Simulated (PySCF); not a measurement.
**C₅H₁₀N₂: a tour of settings**

Which settings matter for C₅H₁₀N₂ (`C/C=N/C/C=N/C`)?

Programs: PySCF 2.14.0, with density-fitted response routines of our own. Each step states its level of theory. These are calculated values for one molecule in the gas phase, unless marked as measured. Atoms are numbered from 0 throughout.

## (1) The starting structure

17 atoms, charge 0, multiplicity 1; geometry from: GFN2-xTB.

Bonds of the start (Å): C0–C1 1.49, C1–N2 1.25, N2–C3 1.44, C3–C4 1.50, C4–N5 1.25, N5–C6 1.43, C0–H7 1.09, C0–H8 1.09, C0–H9 1.09, C1–H10 1.10, C3–H11 1.10, C3–H12 1.10, C4–H13 1.10, C6–H14 1.09, C6–H15 1.10, C6–H16 1.09.

## (2) NMR shieldings: PBE0/pcSseg-1

What the job is given:

```
{"job": {"kind": "nmr", "xc": "PBE0", "basis": "pcSseg-1"}, "charge": 0, "multiplicity": 1}
C      3.106159     0.868194     0.628200
C      1.795916     0.242153     0.943640
N      0.716905     0.844198     0.731762
C     -0.536348     0.210294     1.028393
C     -1.326580     0.081371    -0.235749
N     -1.886863    -0.996729    -0.541429
C     -2.637816    -1.107019    -1.752095
H      3.718247     0.919964     1.527606
H      3.638021     0.257750    -0.100651
H      2.957538     1.866666     0.228113
H      1.836584    -0.771365     1.373988
H     -0.430489    -0.778550     1.500355
H     -1.082886     0.879261     1.704443
H     -1.355277     0.985066    -0.860898
H     -3.662493    -1.377132    -1.494022
H     -2.641409    -0.187371    -2.353439
H     -2.216208    -1.924720    -2.338128
```

Level: GIAO PBE0/pcSseg-1 NMR shielding, non-relativistic, gas phase.

Launch:

```bash
$ OMP_NUM_THREADS=1 python probes_run.py task.json out
```

This one command runs all jobs of the session in turn.

Output:

```text
coarse grid: 13760 points
cycle   1  E = -305.5199493866  dE =  8.213e-01  |g| = 4.233e-01  |ddm| = 3.540e+00
cycle   2  E = -305.4857741157  dE =  3.418e-02  |g| = 5.962e-01  |ddm| = 9.851e-01
cycle   3  E = -305.5646952958  dE = -7.892e-02  |g| = 1.061e-01  |ddm| = 5.558e-01
cycle   4  E = -305.5669365206  dE = -2.241e-03  |g| = 3.285e-02  |ddm| = 8.284e-02
cycle   5  E = -305.5671800824  dE = -2.436e-04  |g| = 4.704e-03  |ddm| = 2.656e-02
cycle   6  E = -305.5671828769  dE = -2.795e-06  |g| = 3.151e-03  |ddm| = 6.103e-03
final grid: 131744 points
cycle   7  E = -305.6062668138  dE = -2.668e-05  |g| = 9.480e-03  |ddm| = 2.508e-02
cycle   8  E = -305.6062382672  dE =  2.855e-05  |g| = 1.490e-02  |ddm| = 1.962e-02
cycle   9  E = -305.6062866549  dE = -4.839e-05  |g| = 2.943e-03  |ddm| = 1.246e-02
cycle  10  E = -305.6062886493  dE = -1.994e-06  |g| = 1.740e-04  |ddm| = 2.154e-03
cycle  11  E = -305.6062886517  dE = -2.390e-09  |g| = 1.545e-04  |ddm| = 2.336e-04
cycle  12  E = -305.6062886566  dE = -4.889e-09  |g| = 2.746e-05  |ddm| = 1.065e-04
cycle  13  E = -305.6062886568  dE = -1.526e-10  |g| = 9.290e-06  |ddm| = 3.071e-05
converged SCF energy = -305.6062886568

GIAO shielding tensors (ppm)
atom      isotropic    diamagn.    paramagn.     s11        s22        s33       span
  0 C      159.963     249.170     -89.207    144.195    147.458    188.236     44.040
  1 C       22.501     256.855    -234.355    -73.614     29.418    111.697    185.311
  2 N     -101.692     331.848    -433.539   -424.681   -117.705    237.312    661.992
  3 C      113.532     248.656    -135.124     91.150    111.838    137.608     46.458
  4 C       20.497     256.781    -236.283    -78.887     41.675     98.704    177.591
  5 N     -100.923     327.841    -428.764   -452.355   -110.491    260.075    712.430
  6 C      136.185     246.425    -110.240    109.711    120.362    178.482     68.771
  7 H       29.726      26.984       2.743     26.919     27.629     34.631      7.711
  8 H       29.740      29.189       0.550     27.069     27.747     34.403      7.334
  9 H       29.501      29.390       0.111     26.154     28.507     33.840      7.686
 10 H       23.838      33.231      -9.393     22.988     23.455     25.071      2.083
 11 H       27.779      32.965      -5.186     25.462     28.199     29.677      4.215
 12 H       26.842      30.161      -3.319     24.747     26.540     29.240      4.493
 13 H       23.668      33.202      -9.534     21.874     24.283     24.848      2.974
 14 H       27.895      26.994       0.901     25.058     26.517     32.109      7.051
 15 H       28.672      29.214      -0.542     26.750     27.215     32.051      5.302
 16 H       27.839      28.959      -1.120     25.034     26.682     31.799      6.765
```

It took 18 s on 1 thread of Arm Neoverse V2, shared host; peak memory 0.73 GiB.

Shifts follow as δ = σ(reference) − σ, with reference shieldings (ppm) from runs at the same level and on the same kind of geometry: 1H TMS 31.72, 13C TMS 186.9, 15N NH3 267.7. The references are single molecules in the gas phase, so shifts against H2O, NH3, PH3, H3PO4 or CFCl3 are not on the usual liquid scales and can be off by tens of ppm. Atoms listed in one row are averaged.

```csv
atoms,environment,σ (ppm),δ (ppm),δ scaled to CDCl3
C4,C=N carbon,20.5,166.4,160.5
C1,C=N carbon,22.5,164.4,158.6
C3,sp3 CH2 bonded to N,113.5,73.4,69.7
C6,methyl carbon bonded to N,136.2,50.7,47.6
C0,methyl carbon,160.0,27.0,24.4
H13,hydrogen on a C=N carbon,23.67,8.05,7.69
H10,hydrogen on a C=N carbon,23.84,7.88,7.53
"H11, H12",hydrogen on an sp3 CH2 bonded to N,27.31,4.41,4.26
"H14, H15, H16",hydrogen on a methyl carbon bonded to N,28.14,3.58,3.48
"H7, H8, H9",hydrogen on a methyl carbon,29.66,2.06,2.05
N2,imine nitrogen,-101.7,369.4,–
N5,imine nitrogen,-100.9,368.7,–
```

The scaled column applies a straight-line fit of computed shieldings to shifts measured in CDCl3 (root-mean-square error 0.16 ppm for H, 1.9 ppm for C).

Charges from the same density, by scheme (e):

| atoms | Mulliken | IAO | Hirshfeld | ESP fit |
| --- | --- | --- | --- | --- |
| C0 | -0.24 | -0.44 | -0.12 | -0.60 |
| C1 | 0.00 | 0.05 | 0.05 | 0.58 |
| N2 | -0.41 | -0.29 | -0.15 | -0.57 |
| C3 | 0.01 | -0.16 | -0.04 | -0.13 |
| C4 | 0.04 | 0.03 | 0.04 | 0.41 |
| N5 | -0.41 | -0.27 | -0.15 | -0.51 |
| C6 | -0.10 | -0.30 | -0.07 | -0.07 |

Mayer bond orders: C0–C1 1.04, C1–N2 1.93, N2–C3 0.96, C3–C4 0.99, C4–N5 1.94, N5–C6 0.99.

## (3) Ultraviolet spectrum: PBE0/def2-SVPD

Settings changed since step 2:

```diff
@@ -1,2 +1,2 @@
-{"job": {"kind": "nmr", "xc": "PBE0", "basis": "pcSseg-1"}, "charge": 0, "multiplicity": 1}
+{"job": {"kind": "uv", "xc": "PBE0", "basis": "def2-SVPD", "nstates": 6, "ntriplets": 2}, "charge": 0, "multiplicity": 1}
 C      3.106159     0.868194     0.628200
```

Method: TDDFT PBE0/def2-SVPD, vertical, gas phase, core orbitals frozen in the response.

Output:

```text
coarse grid: 13760 points
cycle   1  E = -305.3569444781  dE =  7.569e-01  |g| = 4.051e-01  |ddm| = 5.668e+00
cycle   2  E = -305.3210858099  dE =  3.586e-02  |g| = 5.862e-01  |ddm| = 2.062e+00
cycle   3  E = -305.3997020873  dE = -7.862e-02  |g| = 1.003e-01  |ddm| = 1.210e+00
cycle   4  E = -305.4017772203  dE = -2.075e-03  |g| = 3.103e-02  |ddm| = 1.570e-01
cycle   5  E = -305.4020012857  dE = -2.241e-04  |g| = 4.635e-03  |ddm| = 4.714e-02
cycle   6  E = -305.4020044814  dE = -3.196e-06  |g| = 2.926e-03  |ddm| = 1.145e-02
final grid: 131744 points
cycle   7  E = -305.4402245053  dE = -2.738e-05  |g| = 9.058e-03  |ddm| = 1.054e-01
cycle   8  E = -305.4401977656  dE =  2.674e-05  |g| = 1.420e-02  |ddm| = 3.916e-02
cycle   9  E = -305.4402432927  dE = -4.553e-05  |g| = 2.853e-03  |ddm| = 2.558e-02
cycle  10  E = -305.4402452158  dE = -1.923e-06  |g| = 1.777e-04  |ddm| = 3.865e-03
cycle  11  E = -305.4402452189  dE = -3.079e-09  |g| = 1.505e-04  |ddm| = 4.609e-04
cycle  12  E = -305.4402452236  dE = -4.690e-09  |g| = 2.692e-05  |ddm| = 2.559e-04
cycle  13  E = -305.4402452237  dE = -1.610e-10  |g| = 9.007e-06  |ddm| = 6.523e-05
converged SCF energy = -305.4402452237

Static polarisability (au): isotropic 81.222, principal 66.181 70.786 106.700

Singlet excitations
state   eV       nm        f      main configurations
  1   5.0304    246.5   0.00442   H->L 0.78, H-1->L+1 0.11, H->L+1 0.09
  2   5.2020    238.3   0.00121   H-1->L 0.69, H->L+1 0.25
  3   6.1403    201.9   0.00905   H->L+1 0.50, H-1->L 0.29, H-1->L+1 0.18
  4   6.3153    196.3   0.02628   H-1->L+1 0.66, H->L 0.19, H->L+1 0.14
  5   7.0212    176.6   0.05427   H->L+2 0.62, H->L+3 0.17, H-2->L 0.12
  6   7.1871    172.5   0.06008   H-3->L 0.66, H-3->L+1 0.09, H-1->L+2 0.08

Triplet excitations (Tamm-Dancoff, eV): 4.2435 4.3917
```

Run time: 32 s. Hardware: 1 thread of Arm Neoverse V2, shared host; peak memory 0.86 GiB.

The orbitals next to the gap, with their largest atomic shares:

| orbital | eV | atoms |
| --- | --- | --- |
| HOMO−3 | -8.55 | N2 35 %, C1 23 %, C0 8 % |
| HOMO−2 | -8.36 | N5 35 %, C4 24 %, C6 12 % |
| HOMO−1 | -7.35 | N2 46 %, N5 11 %, C3 10 % |
| HOMO | -7.03 | N5 46 %, N2 14 %, C6 9 % |
| LUMO | -0.28 | C1 22 %, N2 18 %, C4 16 % |
| LUMO+1 | 0.34 | N2 20 %, N5 20 %, C4 19 % |
| LUMO+2 | 1.05 | C0 20 %, C6 14 %, C1 13 % |

With each of the 6 states as a Gaussian band of 0.4 eV half-width at 1/e, the curve within the window shown has maxima at 245 nm (ε 220), 175 nm (ε 4,500) L/(mol cm). Beyond the last state computed it falls off for lack of states. The curve at chosen wavelengths:

```
 nm  ε (L/mol/cm)
166          1952
171          3843
175          4458
180          3618
184          2508
189          1675
193          1514
198          1461
202          1286
207           904
212           520
216           302
221           156
225           120
230           132
234           163
239           201
244           221
248           217
253           192
257           161
262           118
266            87
271            55
275            37
280            21
```

Further results of this job:

| property | computed |
| --- | --- |
| dipole moment (D) | 0.84 |
| polarisability (Å³) | 12.04 |
| HOMO–LUMO gap (eV) | 6.75 |
| −ε(HOMO) (eV) | 7.03 |

## (4) Excited states and response: PBE0/def2-SVPD

Settings changed since step 3:

```diff
@@ -1,2 +1,2 @@
-{"job": {"kind": "uv", "xc": "PBE0", "basis": "def2-SVPD", "nstates": 6, "ntriplets": 2}, "charge": 0, "multiplicity": 1}
+{"job": {"kind": "uv", "xc": "PBE0", "basis": "def2-SVPD", "nstates": 12, "ntriplets": 0, "tda": false, "scf": {"damp": 2.0, "max_cycle": 60}}, "charge": 0, "multiplicity": 1}
 C      3.106159     0.868194     0.628200
```

With the program's defaults for keys left out, this is: TDDFT PBE0/def2-SVPD, vertical, gas phase, core orbitals frozen in the response.

Output:

```text
damping 2.00 in the first 6 cycles
final grid: 131744 points
cycle   1  E = -305.3964074026  dE =  7.580e-01  |g| = 3.993e-01  |ddm| = 5.680e+00
cycle   2  E = -304.9203396232  dE =  4.761e-01  |g| = 1.430e+00  |ddm| = 1.705e+00
cycle   3  E = -299.2213663612  dE =  5.699e+00  |g| = 5.042e+00  |ddm| = 6.528e+00
cycle   4  E = -261.6981579705  dE =  3.752e+01  |g| = 1.084e+01  |ddm| = 7.175e+01
cycle   5  E = -164.1050015329  dE =  9.759e+01  |g| = 1.514e+01  |ddm| = 2.594e+02
cycle   6  E = -201.8459185503  dE = -3.774e+01  |g| = 1.252e+01  |ddm| = 3.140e+02
cycle   7  E = -70.5700838996  dE =  1.313e+02  |g| = 1.773e+01  |ddm| = 2.104e+02
cycle   8  E = -258.0009458955  dE = -1.874e+02  |g| = 9.058e+00  |ddm| = 1.641e+02
cycle   9  E = -240.2473566966  dE =  1.775e+01  |g| = 1.013e+01  |ddm| = 1.026e+02
cycle  10  E = -298.6522990377  dE = -5.840e+01  |g| = 4.126e+00  |ddm| = 4.518e+01
cycle  11  E = -283.4609556705  dE =  1.519e+01  |g| = 6.901e+00  |ddm| = 2.745e+01
cycle  12  E = -304.4417041025  dE = -2.098e+01  |g| = 1.880e+00  |ddm| = 2.332e+01
cycle  13  E = -305.2417213778  dE = -8.000e-01  |g| = 7.147e-01  |ddm| = 2.776e+00
cycle  14  E = -305.4064318282  dE = -1.647e-01  |g| = 3.479e-01  |ddm| = 2.148e+00
cycle  15  E = -305.4357531043  dE = -2.932e-02  |g| = 1.340e-01  |ddm| = 6.538e-01
cycle  16  E = -305.4397558656  dE = -4.003e-03  |g| = 4.348e-02  |ddm| = 2.363e-01
cycle  17  E = -305.4401910002  dE = -4.351e-04  |g| = 1.462e-02  |ddm| = 7.907e-02
cycle  18  E = -305.4402421774  dE = -5.118e-05  |g| = 3.540e-03  |ddm| = 3.187e-02
cycle  19  E = -305.4402446922  dE = -2.515e-06  |g| = 1.571e-03  |ddm| = 8.462e-03
cycle  20  E = -305.4402452120  dE = -5.198e-07  |g| = 2.055e-04  |ddm| = 2.799e-03
cycle  21  E = -305.4402452222  dE = -1.028e-08  |g| = 7.874e-05  |ddm| = 4.859e-04
cycle  22  E = -305.4402452234  dE = -1.123e-09  |g| = 4.023e-05  |ddm| = 1.747e-04
cycle  23  E = -305.4402452237  dE = -3.470e-10  |g| = 1.237e-05  |ddm| = 7.802e-05
converged SCF energy = -305.4402452237

Static polarisability (au): isotropic 81.222, principal 66.181 70.786 106.700

Singlet excitations
state   eV       nm        f      main configurations
  1   5.0304    246.5   0.00442   H->L 0.78, H-1->L+1 0.11, H->L+1 0.09
  2   5.2020    238.3   0.00121   H-1->L 0.69, H->L+1 0.25
  3   6.1403    201.9   0.00905   H->L+1 0.50, H-1->L 0.29, H-1->L+1 0.18
  4   6.3153    196.3   0.02628   H-1->L+1 0.66, H->L 0.19, H->L+1 0.14
  5   7.0212    176.6   0.05426   H->L+2 0.62, H->L+3 0.17, H-2->L 0.12
  6   7.1871    172.5   0.06010   H-3->L 0.66, H-3->L+1 0.09, H-1->L+2 0.08
  7   7.2021    172.2   0.02453   H-2->L 0.69, H-2->L+1 0.10, H->L+3 0.10
  8   7.2617    170.7   0.00713   H->L+3 0.41, H-1->L+2 0.19, H-3->L+1 0.12
  9   7.4621    166.2   0.01103   H-1->L+2 0.45, H->L+4 0.30, H->L+3 0.12
 10   7.6003    163.1   0.01693   H->L+4 0.47, H-1->L+4 0.18, H->L+3 0.11
 11   7.6794    161.5   0.03551   H-1->L+3 0.61, H->L+5 0.18
 12   7.7702    159.6   0.20521   H-2->L+1 0.37, H->L+5 0.28, H-1->L+3 0.14
```

Run time: 53 s. Hardware: 1 thread of Arm Neoverse V2, shared host; peak memory 0.87 GiB.

Despite a damping factor outside the range 0 to 1, the SCF converged in 23 cycles.

Key values: HOMO -7.03 eV, LUMO -0.28 eV; lowest singlet 5.03 eV.

## (5) Nuclear shieldings: OLYP/def2-SVPD

Settings changed since step 4:

```diff
@@ -1,2 +1,2 @@
-{"job": {"kind": "uv", "xc": "PBE0", "basis": "def2-SVPD", "nstates": 12, "ntriplets": 0, "tda": false, "scf": {"damp": 2.0, "max_cycle": 60}}, "charge": 0, "multiplicity": 1}
+{"job": {"kind": "nmr", "xc": "OLYP", "basis": "def2-SVPD", "pop": true, "scf": {"aux": "def2-qzvpp-jkfit"}}, "charge": 0, "multiplicity": 1}
 C      3.106159     0.868194     0.628200
```

With the program's defaults for keys left out, this is: GIAO OLYP/def2-SVPD NMR shielding, non-relativistic, gas phase.

Output:

```text
final grid: 131744 points
cycle   1  E = -305.6124121930  dE =  5.648e-01  |g| = 5.234e-01  |ddm| = 6.017e+00
cycle   2  E = -305.4331860669  dE =  1.792e-01  |g| = 9.776e-01  |ddm| = 4.682e+00
cycle   3  E = -305.6790974835  dE = -2.459e-01  |g| = 2.416e-01  |ddm| = 3.594e+00
cycle   4  E = -305.6926654436  dE = -1.357e-02  |g| = 4.292e-02  |ddm| = 3.746e-01
cycle   5  E = -305.6930990914  dE = -4.336e-04  |g| = 9.876e-03  |ddm| = 8.980e-02
cycle   6  E = -305.6931194250  dE = -2.033e-05  |g| = 4.802e-03  |ddm| = 2.803e-02
cycle   7  E = -305.6931245300  dE = -5.105e-06  |g| = 1.758e-03  |ddm| = 1.004e-02
cycle   8  E = -305.6931251284  dE = -5.983e-07  |g| = 8.182e-04  |ddm| = 3.733e-03
cycle   9  E = -305.6931252832  dE = -1.549e-07  |g| = 1.256e-04  |ddm| = 1.879e-03
cycle  10  E = -305.6931252869  dE = -3.721e-09  |g| = 4.146e-05  |ddm| = 4.318e-04
cycle  11  E = -305.6931252872  dE = -3.130e-10  |g| = 2.279e-05  |ddm| = 1.456e-04
converged SCF energy = -305.6931252872

GIAO shielding tensors (ppm)
atom      isotropic    diamagn.    paramagn.     s11        s22        s33       span
  0 C      166.814     275.165    -108.352    153.596    155.154    191.690     38.094
  1 C       40.820     280.021    -239.201    -40.090     42.871    119.679    159.769
  2 N      -52.823     288.716    -341.539   -322.180    -72.861    236.572    558.752
  3 C      120.974     269.151    -148.178     98.297    119.773    144.852     46.555
  4 C       38.807     269.281    -230.474    -44.093     53.793    106.720    150.813
  5 N      -51.064     293.177    -344.240   -343.571    -69.296    259.675    603.246
  6 C      143.684     257.127    -113.443    116.742    129.790    184.520     67.778
  7 H       29.898      18.725      11.173     27.256     28.130     34.308      7.052
  8 H       29.892      29.183       0.709     27.382     28.196     34.098      6.716
  9 H       29.712      36.808      -7.096     26.947     28.854     33.336      6.389
 10 H       23.721      44.118     -20.397     23.103     23.437     24.624      1.521
 11 H       27.828      37.298      -9.470     25.772     28.237     29.476      3.703
 12 H       26.983      29.583      -2.600     25.239     26.705     29.006      3.767
 13 H       23.558      35.873     -12.315     21.636     24.309     24.730      3.094
 14 H       28.080      24.654       3.426     25.445     26.912     31.884      6.439
 15 H       28.743      28.403       0.341     26.939     27.336     31.956      5.017
 16 H       28.038      31.496      -3.458     25.418     27.088     31.609      6.190
```

Wall time 34 s (1 thread of Arm Neoverse V2, shared host); peak memory 0.72 GiB.

In short: δ C4 151.6, C1 149.6, C3 69.4, C6 46.7, H13 8.38, H10 8.22 ppm.

(Continued in part 2 of 2.)
